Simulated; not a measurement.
**Li4LuAl2: a trial structure relaxed**

Where does this trial cell of Li4LuAl2 go when cell and atoms are let free?

Method: DFT PBE, scalar-relativistic, plane waves, PAW.

### Step 1. Starting point

It takes space group F-43m (No. 216, cubic). Conventional cell: a = 6.618 Å, b = 6.618 Å, c = 6.618 Å, α = 90.00°, β = 90.00°, γ = 90.00°. Around Li (site symmetry 3m) lie 1 Al at 1.56 Å. Lu (site symmetry -43m) is surrounded by 12 Li at 2.77 Å and 8 Al at 2.87 Å. Al (site symmetry -43m) has 12 Li at 2.73 Å and 4 Lu at 2.87 Å in its first shell of neighbours. Around Al (site symmetry -43m) lie 4 Li at 1.56 Å.

As a file:

```
CELL_PARAMETERS angstrom
0.00000 3.30916 3.30916
3.30916 0.00000 3.30916
3.30916 3.30916 0.00000
ATOMIC_POSITIONS crystal
Li 0.13568 0.13568 0.13568
Li 0.13568 0.13568 0.59295
Li 0.13568 0.59295 0.13568
Li 0.59295 0.13568 0.13568
Lu 0.75000 0.75000 0.75000
Al 0.50000 0.50000 0.50000
Al 0.00000 0.00000 0.00000
```

A structure generator made this guess: random cell by space group and Wyckoff sites (F-43m, No. 216). The dimensions are guesses.

### Step 2. Probe: one point on a coarse mesh

input.yaml

```yaml
crystal:
  lattice:
    - [0.0, 3.30915905, 3.30915905]
    - [3.30915905, 0.0, 3.30915905]
    - [3.30915905, 3.30915905, 0.0]
  atoms:
    - { symbol: Li, position: [0.13568274, 0.13568274, 0.13568274] }
    - { symbol: Li, position: [0.13568274, 0.13568274, 0.59295179] }
    - { symbol: Li, position: [0.13568274, 0.59295179, 0.13568274] }
    - { symbol: Li, position: [0.59295179, 0.13568274, 0.13568274] }
    - { symbol: Lu, position: [0.75, 0.75, 0.75] }
    - { symbol: Al, position: [0.5, 0.5, 0.5] }
    - { symbol: Al, position: [0.0, 0.0, 0.0] }
basis:
  ecutwfc: 420
kpoints:
  mp_grid: { grid: [4, 4, 4] }
hamiltonian:
  xc: pbe
scf:
  occupations: { method: gaussian, width: 0.1 }
  lower_state_search: "off"
output:
  forces: true
  stress: true
  eigenvalues: true
```

Launch:

```
$ dft run input.yaml --threads 1 --pin off --max-ram 2560MiB --backend cpu --events-out ev --progress --plain --runs-dir out
```

Standard output (excerpt; [...] marks lines left out):

```text
Warning: RAYON_NUM_THREADS=1 ignored (pool sized by the plan → 1); use --threads N
[...]
Pseudopotentials: kind: paw
Pseudopotential: Li, paw, valence charge 3, recommended cutoff 420 eV (normal), Li.paw
Pseudopotential: Lu, paw, valence charge 25, recommended cutoff 420 eV (normal), Lu.paw
Pseudopotential: Al, paw, valence charge 3, recommended cutoff 420 eV (normal), Al.paw
Functional definition: PBE
[...]
Crystal: 7 atoms, lattice volume = 72.474 Å³
Basis set: ecut = 420 eV, 1411 PW (Γ), exchange–correlation on 64×64×64 points (8 copies of the dense FFT grid, shifted against one another)
Bands: 29, of which v1, the nominal top of the filled ones, is band 22 counted from 1 (21 counted from 0)
Symmetry: 24 space group operations
[...]
E sigma→0 (E₀):  -16610.959329 eV
Entropy (-TS):   -0.018694 eV (-2.671 meV/atom)
Fermi energy:    11.660040 eV
[...]
--- Forces (eV/Å), atoms counted from 1 ---
  atom   1  Li     4.38120332     4.38120332     4.38120332
  atom   2  Li    -4.38120332    -4.38120332     4.38120332
  atom   3  Li    -4.38120332     4.38120332    -4.38120332
  atom   4  Li     4.38120332    -4.38120332    -4.38120332
  atom   5  Lu    -0.00000000    -0.00000000    -0.00000000
  atom   6  Al     0.00000000    -0.00000000    -0.00000000
  atom   7  Al    -0.00000000     0.00000000     0.00000000
[...]
--- Stress (GPa, compression-positive) ---
       69.821356       0.000000      -0.000000
        0.000000      69.821356       0.000000
       -0.000000       0.000000      69.821356
  P = ⅓ Tr σ = 69.8214 GPa (698.214 kbar)
--- Band table (eV; the first three rows and the last of 8) ---
[... band rows left out ...]
[...]
```

Run time: 4.5 s. Hardware: 1 thread of Arm Neoverse N1, shared host; peak memory 0.3 GiB.

From the probe: pressure 69.8 GPa, largest force 7.59 eV/Å, gap on this mesh none (metal). A guess like this is first relaxed loosely on the coarse mesh.

### Step 3. Coarse relaxation

input.yaml, as its differences from that of step 2:

```diff
@@ -26 +26,6 @@
   eigenvalues: true
+relax:
+  adjacent_minimum: "off"
+  f_tol: 0.04
+  max_steps: 70
+  cell: { stress_tol: 0.4 }
```

Launch:

```
$ dft run input.yaml --threads 1 --pin off --max-ram 2560MiB --backend cpu --events-out ev --progress --plain --runs-dir out
```

Standard output:

```text
Warning: RAYON_NUM_THREADS=1 ignored (pool sized by the plan → 1); use --threads N
Engine: dft, aarch64-unknown-linux-gnu
[... 5 set-up lines as earlier in the session ...]
  parameter kappa = 0.804
  parameter beta = 0.06672455060314922
  exchange = pbe_x(kappa = kappa, mu = beta*pi^2/3)
  correlation = pbe_c(beta = beta)
Crystal: 7 atoms, lattice volume = 72.474 Å³
Basis set: ecut = 420 eV, 1411 PW (Γ), exchange–correlation on 64×64×64 points (8 copies of the dense FFT grid, shifted against one another)
Bands: 29, of which v1, the nominal top of the filled ones, is band 22 counted from 1 (21 counted from 0)
[... 1 set-up line as earlier in the session ...]
Space group: F-43m (ITA 216), of the structure as read, at distance tolerance 4.2e-5 Å
k-points: 8 of 64 (time reversal used)
Non-local potential: Li, projectors of the file, l = 0: 3, l = 1: 2, l = 2: 1
Non-local potential: Lu, projectors of the file, l = 0: 3, l = 1: 2, l = 2: 2, l = 3: 3
Non-local potential: Al, projectors of the file, l = 0: 2, l = 1: 2, l = 2: 1
PAW form: soft (Blöchl's): semilocal exchange-correlation on the pseudo side does not see the compensation charge
PAW one-centre angular grid: Li, 110 points (default); XC on 64 Gauss nodes
PAW one-centre angular grid: Lu, 590 points (default); XC on 64 Gauss nodes
PAW one-centre angular grid: Al, 110 points (default); XC on 64 Gauss nodes
Initial density: superposition of atomic densities (neutral atoms: chi_scale 0, normalization atom), corrected by the library's trained network
Initial wavefunctions: pseudopotential atomic-orbital guess
Functional: x = pbe(κ = 0.804, μ = 0.2195149727645171), c = pbe(β = 0.06672455060314922)
SCF iter   1: F=—  HF=-16611.393645 eV  |F-HF|=—  |Δ(HF+E_count)|=         —  Δρ=2.80e-2  dr2=1.55e0  ethr=1.77e-3  ⟨swp⟩=8.8  Hψ=1424  notcnv=0
preconditioner: auto → none  [insulator: Δε(μ)=0.186 eV  Ē_g=7.066 eV  σ=0.100 eV  W_gap=0.81  n_scr=14 (ndim 8)  ℏωp=22.7 eV  f_vac=0.000  D(μ)=1.99/eV (n_scr^D=14)  ε∞_Penn≈11.3]
SCF iter   2: F=—  HF=-16611.028790 eV  |F-HF|=—  |Δ(HF+E_count)|=   3.65e-1  Δρ=1.11e-2  dr2=1.85e-1  ethr=1.77e-3  ⟨swp⟩=4.4  Hψ=519  notcnv=0  defer=22
SCF iter   3: F=—  HF=-16610.976769 eV  |F-HF|=—  |Δ(HF+E_count)|=   5.20e-2  Δρ=4.62e-3  dr2=1.52e-2  ethr=4.29e-4  ⟨swp⟩=3.4  Hψ=514  notcnv=0  defer=22
SCF iter   4: F=—  HF=-16610.968895 eV  |F-HF|=—  |Δ(HF+E_count)|=   7.87e-3  Δρ=1.99e-3  dr2=1.77e-3  ethr=3.54e-5  ⟨swp⟩=2.5  Hψ=512  notcnv=0  defer=22
SCF iter   5: F=—  HF=-16610.968657 eV  |F-HF|=—  |Δ(HF+E_count)|=   2.37e-4  Δρ=6.80e-4  dr2=1.97e-4  ethr=4.12e-6  ⟨swp⟩=2.1  Hψ=309  notcnv=0  defer=22
SCF iter   6: F=—  HF=-16610.968656 eV  |F-HF|=—  |Δ(HF+E_count)|=   1.46e-6  Δρ=7.68e-5  dr2=3.13e-6  ethr=4.58e-7  ⟨swp⟩=2.2  Hψ=341  notcnv=0  defer=22
SCF iter   7: F=—  HF=-16610.968677 eV  |F-HF|=—  |Δ(HF+E_count)|=   2.08e-5  Δρ=2.39e-5  dr2=2.82e-7  ethr=7.28e-9  ⟨swp⟩=2.9  Hψ=420  notcnv=0  defer=22
SCF iter   8: F=-16610.968677 eV  HF=-16610.968677 eV  |F-HF|=2.20e-8  |Δ(HF+E_count)|=   2.14e-8  Δρ=8.84e-6  dr2=2.83e-8  ethr=2.33e-10  ⟨swp⟩=13.8  Hψ=1586  notcnv=0
SCF 1 converged in 8 iterations: F = -16610.968677 eV  dr2 = 2.83e-8
relax step   1: F+E_penalty+E_count = -16610.96867664 eV  Δ(F+E_penalty+E_count) = +0.000e0 eV  max|allowed force component| = 4.381e0 eV/Å  Δτ_max = 0.0000 Å  P = +69.821 GPa  Ω = 72.474 Å³  (8 SCF iters, dr2 threshold 1.00e-7 eV, accepted)
Crystal: 7 atoms, lattice volume = 83.716 Å³
Basis set: ecut = 420 eV, 1639 PW (Γ), exchange–correlation on 64×64×64 points (8 copies of the dense FFT grid, shifted against one another)
Initial density: handed on by an earlier stage of this run
Initial wavefunctions: those handed on with the density
iter 1 solved again at ethr=4.05e-4 eV; its pass at ethr=3.10e-3 eV (dr2=1.74e-1 eV) is discarded
SCF iter   1: F=—  HF=-16615.134534 eV  |F-HF|=—  |Δ(HF+E_count)|=         —  Δρ=1.11e-2  dr2=1.75e-1  ethr=4.05e-4  ⟨swp⟩=2.1  Hψ=1930  notcnv=0
preconditioner: auto → none  [insulator: Δε(μ)=0.295 eV  Ē_g=7.214 eV  σ=0.100 eV  W_gap=0.72  n_scr=14 (ndim 8)  ℏωp=21.1 eV  f_vac=0.000  D(μ)=3.85/eV (n_scr^D=26)  ε∞_Penn≈9.5]
SCF iter   2: F=—  HF=-16615.093287 eV  |F-HF|=—  |Δ(HF+E_count)|=   4.12e-2  Δρ=5.09e-3  dr2=3.81e-2  ethr=4.05e-4  ⟨swp⟩=4.1  Hψ=636  notcnv=0
SCF iter   3: F=—  HF=-16615.077687 eV  |F-HF|=—  |Δ(HF+E_count)|=   1.56e-2  Δρ=2.70e-3  dr2=5.36e-3  ethr=8.86e-5  ⟨swp⟩=3.0  Hψ=637  notcnv=0  defer=20
SCF iter   4: F=—  HF=-16615.075773 eV  |F-HF|=—  |Δ(HF+E_count)|=   1.91e-3  Δρ=1.15e-3  dr2=1.06e-3  ethr=1.25e-5  ⟨swp⟩=3.0  Hψ=491  notcnv=0  defer=20
SCF iter   5: F=—  HF=-16615.075373 eV  |F-HF|=—  |Δ(HF+E_count)|=   4.01e-4  Δρ=2.29e-4  dr2=2.81e-5  ethr=2.46e-6  ⟨swp⟩=3.0  Hψ=409  notcnv=0  defer=20
SCF iter   6: F=—  HF=-16615.075351 eV  |F-HF|=—  |Δ(HF+E_count)|=   2.17e-5  Δρ=6.56e-5  dr2=8.48e-6  ethr=6.54e-8  ⟨swp⟩=3.1  Hψ=524  notcnv=0  defer=20
SCF iter   7: F=-16615.075349 eV  HF=-16615.075349 eV  |F-HF|=2.25e-7  |Δ(HF+E_count)|=   1.88e-6  Δρ=1.76e-5  dr2=1.47e-7  ethr=1.63e-9  ⟨swp⟩=11.8  Hψ=1651  notcnv=0
SCF 2 converged in 7 iterations: F = -16615.075349 eV  dr2 = 1.47e-7
relax step   2: F+E_penalty+E_count = -16615.07534866 eV  Δ(F+E_penalty+E_count) = -4.107e0 eV  max|allowed force component| = 3.595e0 eV/Å  Δτ_max = 0.0072 Å  P = +43.696 GPa  Ω = 83.716 Å³  energy of the carried Pulay correction = -3.341e-3 eV  (7 SCF iters, dr2 threshold 7.00e-7 eV, accepted)
Crystal: 7 atoms, lattice volume = 95.995 Å³
Basis set: ecut = 420 eV, 1893 PW (Γ), exchange–correlation on 64×64×64 points (8 copies of the dense FFT grid, shifted against one another)
iter 1 solved again at ethr=1.61e-3 eV; its pass at ethr=3.10e-3 eV (dr2=6.92e-1 eV) is discarded
SCF iter   1: F=—  HF=-16619.407672 eV  |F-HF|=—  |Δ(HF+E_count)|=         —  Δρ=1.58e-2  dr2=6.94e-1  ethr=1.61e-3  ⟨swp⟩=1.9  Hψ=1945  notcnv=0
preconditioner: auto → Kerker (q_TF=auto, 2.386 Å⁻¹)  [metal: Δε(μ)=0.050 eV  Ē_g=6.849 eV  σ=0.100 eV  W_gap=0.28  n_scr=14 (ndim 8)  ℏωp=19.7 eV  f_vac=0.000  D(μ)=3.60/eV (n_scr^D=26)]
SCF iter   2: F=—  HF=-16619.266169 eV  |F-HF|=—  |Δ(HF+E_count)|=   1.42e-1  Δρ=8.85e-3  dr2=2.30e-1  ethr=1.61e-3  ⟨swp⟩=4.0  Hψ=404  notcnv=0
preconditioner: auto → none  [insulator: Δε(μ)=0.113 eV  Ē_g=6.685 eV  σ=0.100 eV  W_gap=0.51  n_scr=14 (ndim 8)  ℏωp=19.7 eV  f_vac=0.000  D(μ)=4.29/eV (n_scr^D=26)  ε∞_Penn≈9.7]
SCF iter   3: F=—  HF=-16619.229682 eV  |F-HF|=—  |Δ(HF+E_count)|=   3.65e-2  Δρ=3.59e-3  dr2=2.58e-2  ethr=5.36e-4  ⟨swp⟩=3.8  Hψ=513  notcnv=0  defer=20
SCF iter   4: F=—  HF=-16619.207728 eV  |F-HF|=—  |Δ(HF+E_count)|=   2.20e-2  Δρ=1.90e-3  dr2=3.26e-3  ethr=6.01e-5  ⟨swp⟩=3.0  Hψ=562  notcnv=0  defer=20
SCF iter   5: F=—  HF=-16619.206631 eV  |F-HF|=—  |Δ(HF+E_count)|=   1.10e-3  Δρ=5.72e-4  dr2=8.45e-4  ethr=7.59e-6  ⟨swp⟩=3.0  Hψ=571  notcnv=0  defer=20
SCF iter   6: F=—  HF=-16619.206430 eV  |F-HF|=—  |Δ(HF+E_count)|=   2.01e-4  Δρ=2.69e-4  dr2=1.12e-4  ethr=1.97e-6  ⟨swp⟩=3.0  Hψ=386  notcnv=0  defer=20
SCF iter   7: F=—  HF=-16619.206342 eV  |F-HF|=—  |Δ(HF+E_count)|=   8.73e-5  Δρ=7.45e-5  dr2=6.12e-6  ethr=2.62e-7  ⟨swp⟩=3.4  Hψ=542  notcnv=0  defer=20
SCF iter   8: F=-16619.206339 eV  HF=-16619.206339 eV  |F-HF|=6.03e-8  |Δ(HF+E_count)|=   2.84e-6  Δρ=2.83e-5  dr2=2.35e-7  ethr=1.63e-9  ⟨swp⟩=13.0  Hψ=1722  notcnv=0
SCF 3 converged in 8 iterations: F = -16619.206339 eV  dr2 = 2.35e-7
relax step   3: F+E_penalty+E_count = -16619.20633929 eV  Δ(F+E_penalty+E_count) = -4.131e0 eV  max|allowed force component| = 1.627e0 eV/Å  Δτ_max = 0.0845 Å  P = +23.958 GPa  Ω = 95.995 Å³  energy of the carried Pulay correction = -6.485e-3 eV  (8 SCF iters, dr2 threshold 7.00e-7 eV, accepted)
[... from here on, the SCF cycles and remarks between the steps are left out ...]
relax step   4: F+E_penalty+E_count = -16621.17060756 eV  Δ(F+E_penalty+E_count) = -1.964e0 eV  max|allowed force component| = 3.412e-1 eV/Å  Δτ_max = 0.0680 Å  P = +12.196 GPa  Ω = 109.354 Å³  energy of the carried Pulay correction = -9.433e-3 eV  (7 SCF iters, dr2 threshold 7.00e-7 eV, accepted)
relax step   5: F+E_penalty+E_count = -16621.92540379 eV  Δ(F+E_penalty+E_count) = -7.548e-1 eV  max|allowed force component| = 5.365e-2 eV/Å  Δτ_max = 0.0208 Å  P = +4.105 GPa  Ω = 124.288 Å³  energy of the carried Pulay correction = -1.227e-2 eV  (7 SCF iters, dr2 threshold 7.00e-7 eV, accepted)
relax step   6: F+E_penalty+E_count = -16622.05001969 eV  Δ(F+E_penalty+E_count) = -1.246e-1 eV  max|allowed force component| = 7.139e-2 eV/Å  Δτ_max = 0.0019 Å  P = +0.313 GPa  Ω = 133.448 Å³  energy of the carried Pulay correction = -1.382e-2 eV  (7 SCF iters, dr2 threshold 7.00e-7 eV, accepted)
relax step   7: F+E_penalty+E_count = -16622.05244960 eV  Δ(F+E_penalty+E_count) = -2.430e-3 eV  max|allowed force component| = 2.502e-2 eV/Å  Δτ_max = 0.0043 Å  P = -0.025 GPa  Ω = 134.348 Å³  energy of the carried Pulay correction = -1.396e-2 eV  (6 SCF iters, dr2 threshold 3.18e-7 eV, accepted)
relax step   8: F+E_penalty+E_count = -16622.32489498 eV  Δ(F+E_penalty+E_count) = -2.724e-1 eV  max|allowed force component| = 2.289e-2 eV/Å  Δτ_max = 0.0000 Å  P = +2.755 GPa  Ω = 134.348 Å³  stress off target by 2.75e0 GPa  SCF on the basis re-selected at this cell (its energy is not comparable with the rows above)  (8 SCF iters)
relax step   9: F+E_penalty+E_count = -16622.41416392 eV  Δ(F+E_penalty+E_count) = -8.927e-2 eV  max|allowed force component| = 1.695e-2 eV/Å  Δτ_max = 0.0035 Å  P = +1.312 GPa  Ω = 141.584 Å³  energy of the carried Pulay correction = -1.294e-3 eV  (7 SCF iters, dr2 threshold 7.00e-7 eV, accepted)
relax step  10: F+E_penalty+E_count = -16622.44187185 eV  Δ(F+E_penalty+E_count) = -2.771e-2 eV  max|allowed force component| = 6.563e-3 eV/Å  Δτ_max = 0.0072 Å  P = -0.440 GPa  Ω = 153.561 Å³  energy of the carried Pulay correction = -4.471e-3 eV  (8 SCF iters, dr2 threshold 7.00e-7 eV, accepted)
relax step  11: F+E_penalty+E_count = -16622.44738671 eV  Δ(F+E_penalty+E_count) = -5.515e-3 eV  max|allowed force component| = 9.695e-5 eV/Å  Δτ_max = 0.0019 Å  P = -0.003 GPa  Ω = 150.366 Å³  energy of the carried Pulay correction = -3.479e-3 eV  (6 SCF iters, dr2 threshold 4.83e-7 eV, accepted)
iter 1 solved again at ethr=9.05e-7 eV; its pass at ethr=3.10e-3 eV (dr2=3.89e-4 eV) is discarded
SCF iter   1: F=—  HF=-16622.450409 eV  |F-HF|=—  |Δ(HF+E_count)|=         —  Δρ=2.45e-4  dr2=4.70e-6  ethr=9.05e-7  ⟨swp⟩=2.9  Hψ=1582  notcnv=0
preconditioner: auto → Resta (q_TF=auto, 2.215 Å⁻¹)  ε∞=7.4  [insulator: Δε(μ)=0.157 eV  Ē_g=6.208 eV  σ=0.100 eV  W_gap=0.73  n_scr=26 (ndim 8)  ℏωp=15.7 eV  f_vac=0.000  D(μ)=3.21/eV (n_scr^D=14)  ε∞_Penn≈7.4]
SCF iter   2: F=—  HF=-16622.450753 eV  |F-HF|=—  |Δ(HF+E_count)|=   3.44e-4  Δρ=1.29e-4  dr2=2.81e-6  ethr=1.09e-8  ⟨swp⟩=2.4  Hψ=408  notcnv=0
SCF iter   3: F=—  HF=-16622.450804 eV  |F-HF|=—  |Δ(HF+E_count)|=   5.06e-5  Δρ=9.26e-5  dr2=6.71e-7  ethr=6.54e-9  ⟨swp⟩=2.0  Hψ=370  notcnv=0
SCF iter   4: F=—  HF=-16622.450868 eV  |F-HF|=—  |Δ(HF+E_count)|=   6.48e-5  Δρ=9.09e-6  dr2=1.66e-8  ethr=1.56e-9  ⟨swp⟩=2.1  Hψ=399  notcnv=0
SCF iter   5: F=-16622.450869 eV  HF=-16622.450869 eV  |F-HF|=2.52e-9  |Δ(HF+E_count)|=   5.11e-7  Δρ=1.37e-6  dr2=2.17e-9  ethr=1.04e-11  ⟨swp⟩=6.2  Hψ=1078  notcnv=0
SCF 12 converged in 5 iterations: F = -16622.450869 eV  dr2 = 2.17e-9
relax step  12: F+E_penalty+E_count = -16622.45086901 eV  Δ(F+E_penalty+E_count) = -3.482e-3 eV  max|allowed force component| = 2.457e-5 eV/Å  Δτ_max = 0.0000 Å  P = -0.004 GPa  Ω = 150.366 Å³  stress off target by 3.77e-3 GPa  SCF on the basis re-selected at this cell (its energy is not comparable with the rows above)  (5 SCF iters)
basis re-selected at this cell: Δ(F+E_penalty+E_count) = -3.482e-3 eV, ΔP = -0.001 GPa vs the last step (what re-selecting the basis moved, of the pressure what is left beyond the Pulay correction that the steps carried, after the strain that the cell walked since its last selection, with what the two solves' SCF thresholds leave and, on support functions, any second-order correction that the steps lacked; it is no measure of the basis error at this ecutwfc). This SCF's stress stands 3.77e-3 GPa from its target on what of the cell is left free (relax.cell.stress_tol is 4.00e-1 GPa) and its largest allowed force component is 2.46e-5 eV/Å (relax.f_tol is 4.00e-2 eV/Å): within both
SCF converged after 5 iterations
Free energy (F): -16622.450869 eV
Harris-Foulkes:  -16622.450869 eV  (|F-HF|=2.52e-9)
Internal energy: -16622.434826 eV  (E = F + TS)
E sigma→0 (E₀):  -16622.442848 eV
Entropy (-TS):   -0.016043 eV (-2.292 meV/atom)
Fermi energy:    4.611949 eV
--- Per-component energies (eV) ---
  E_band       = -572.687752
  E_kinetic    = 538.014942
  E_local      = -9438.446318  (includes V_loc(G=0)·N_el)
  E_nonlocal   = 467.309201
  E_hartree    = 3962.058715
  E_xc         = -332.614653
  E_vxc        = -360.844293  (∫ρ·V_xc dr)
  E_paw        = -8392.180195  (= ΣΔE_a)
  E_vpaw       = 297.160139  (= ΣTr[D̂ρ^β])
  E_aug_tail   = 0.000093  (compensation charges beyond the density's cutoff)
  E_ewald      = -3426.576612
  E_smearing   = -0.016043  (= −TS)
  E_closure    = -0.000000  (closes the sum)
  Σ components = -16622.450869   (vs F -16622.450869, Δ=0.00e0)
--- Forces (eV/Å), atoms counted from 1 ---
  atom   1  Li     0.00002457     0.00002457     0.00002457
  atom   2  Li    -0.00002457    -0.00002457     0.00002457
  atom   3  Li    -0.00002457     0.00002457    -0.00002457
  atom   4  Li     0.00002457    -0.00002457    -0.00002457
  atom   5  Lu    -0.00000000    -0.00000000     0.00000000
  atom   6  Al     0.00000000    -0.00000000     0.00000000
  atom   7  Al    -0.00000000     0.00000000    -0.00000000
  max |Σ_I F_I| component: 4.54e-17 eV/Å
--- Stress (GPa, compression-positive) ---
       -0.003771      -0.000000      -0.000000
       -0.000000      -0.003771      -0.000000
       -0.000000      -0.000000      -0.003771
  P = ⅓ Tr σ = -0.0038 GPa (-0.038 kbar)
--- Band table (eV; the first three rows and the last of 8) ---
  k-point 0: bands = ["-52.9035", "-41.7207", "-41.6412", "-41.6412", "-41.6412", "-23.4876", "-23.4876", "-23.4876", "-1.6241", "-1.5946", "-1.5946", "-1.5946", "-1.5902", "-1.5902", "-1.5902", "-1.5882", "1.4314", "3.2632", "3.2632", "3.2632", "5.1394", "5.1394", "5.1905", "5.9186", "5.9186", "5.9186", "6.4482", "6.4482", "6.4482"]
  k-point 1: bands = ["-52.9035", "-41.7202", "-41.6417", "-41.6412", "-41.6412", "-23.4878", "-23.4876", "-23.4876", "-1.5968", "-1.5944", "-1.5944", "-1.5926", "-1.5908", "-1.5908", "-1.5902", "-1.2921", "0.7729", "3.3852", "3.4099", "3.4099", "4.4634", "4.5432", "4.5432", "5.4291", "5.9023", "5.9023", "7.3512", "7.3512", "7.3783"]
  k-point 2: bands = ["-52.9035", "-41.7197", "-41.6422", "-41.6412", "-41.6412", "-23.4881", "-23.4877", "-23.4877", "-1.5964", "-1.5941", "-1.5941", "-1.5914", "-1.5914", "-1.5905", "-1.5901", "-0.6148", "-0.1180", "3.0604", "3.6738", "3.6738", "4.0494", "4.0540", "4.0540", "5.8715", "5.8715", "6.1555", "7.5882", "8.1673", "8.1673"]
  k-point 7: bands = ["-52.9035", "-41.7194", "-41.6425", "-41.6412", "-41.6412", "-23.4879", "-23.4879", "-23.4878", "-1.5954", "-1.5946", "-1.5940", "-1.5914", "-1.5913", "-1.5913", "-1.5894", "-0.2796", "0.1790", "1.4818", "2.3092", "4.1021", "4.1696", "4.7009", "5.2826", "5.8762", "6.4029", "7.1365", "7.1653", "7.5466", "7.8944"]
--- Relaxed structure (10 steps of the walk, 10 accepted, 2 SCFs on fresh bases) ---
  F+E_penalty+E_count = -16622.45086901 eV   max|allowed force component| = 2.457e-5 eV/Å   (the final SCF, on the basis selected at the relaxed cell)
  cell:  # Å, volume = 150.3663 Å³
    - [-2.7003504433547522e-34, 4.220592948635338, 4.220592948635338]
    - [4.220592948635338, -4.711297369533267e-33, 4.220592948635338]
    - [4.220592948635338, 4.220592948635338, 8.490170626161911e-34]
  atoms:
    - { symbol: Li, position: [0.15011787349891412, 0.15011787349891412, 0.15011787349891412] }
    - { symbol: Li, position: [0.15011787349891412, 0.15011787349891412, 0.5496463795032579] }
    - { symbol: Li, position: [0.15011787349891412, 0.5496463795032579, 0.1501178734989141] }
    - { symbol: Li, position: [0.5496463795032579, 0.15011787349891412, 0.1501178734989141] }
    - { symbol: Lu, position: [0.7499999999999999, 0.7499999999999999, 0.7499999999999999] }
    - { symbol: Al, position: [0.5, 0.5, 0.5] }
    - { symbol: Al, position: [5.2916462073233185e-17, 5.2448409549010196e-17, 5.239224324610344e-17] }
```

Wall time 70 s (1 thread of Arm Neoverse N1, shared host); peak memory 0.37 GiB.

Relaxation path:

```csv
step,E - E(step 1) (eV/cell),largest force component (eV/Å),pressure (GPa),volume (Å³)
1,0.0000,4.3812,69.82,72.47
2,-4.1067,3.5951,43.70,83.72
3,-8.2377,1.6270,23.96,96.00
4,-10.2019,0.3412,12.20,109.35
5,-10.9567,0.0537,4.11,124.29
6,-11.0813,0.0714,0.31,133.45
7,-11.0838,0.0250,-0.02,134.35
8,-11.3562,0.0229,2.75,134.35
9,-11.4455,0.0169,1.31,141.58
10,-11.4732,0.0066,-0.44,153.56
11,-11.4787,0.0001,0.00,150.37
12,-11.4822,0.0000,0.00,150.37
```

Step 1 is the start. Steps 8, 12 each repeat the geometry before them on a plane-wave basis chosen anew, so the energy can jump there without any move.

Lengths and angles in the start's conventional setting:

|  | before | after | change |
| --- | --- | --- | --- |
| a (Å) | 6.618 | 8.441 | +27.5 % |
| b (Å) | 6.618 | 8.441 | +27.5 % |
| c (Å) | 6.618 | 8.441 | +27.5 % |
| volume (Å³/atom) | 10.35 | 21.48 | +107.5 % |
| shortest distance (Å) | 1.555 | 2.195 | +41.1 % |
| space group (0.01 Å) | F-43m | F-43m | same |

Forces and stress were held to the start's 24 operations: a distortion of lower symmetry was not tested.

(Continued in part 2 of 2.)
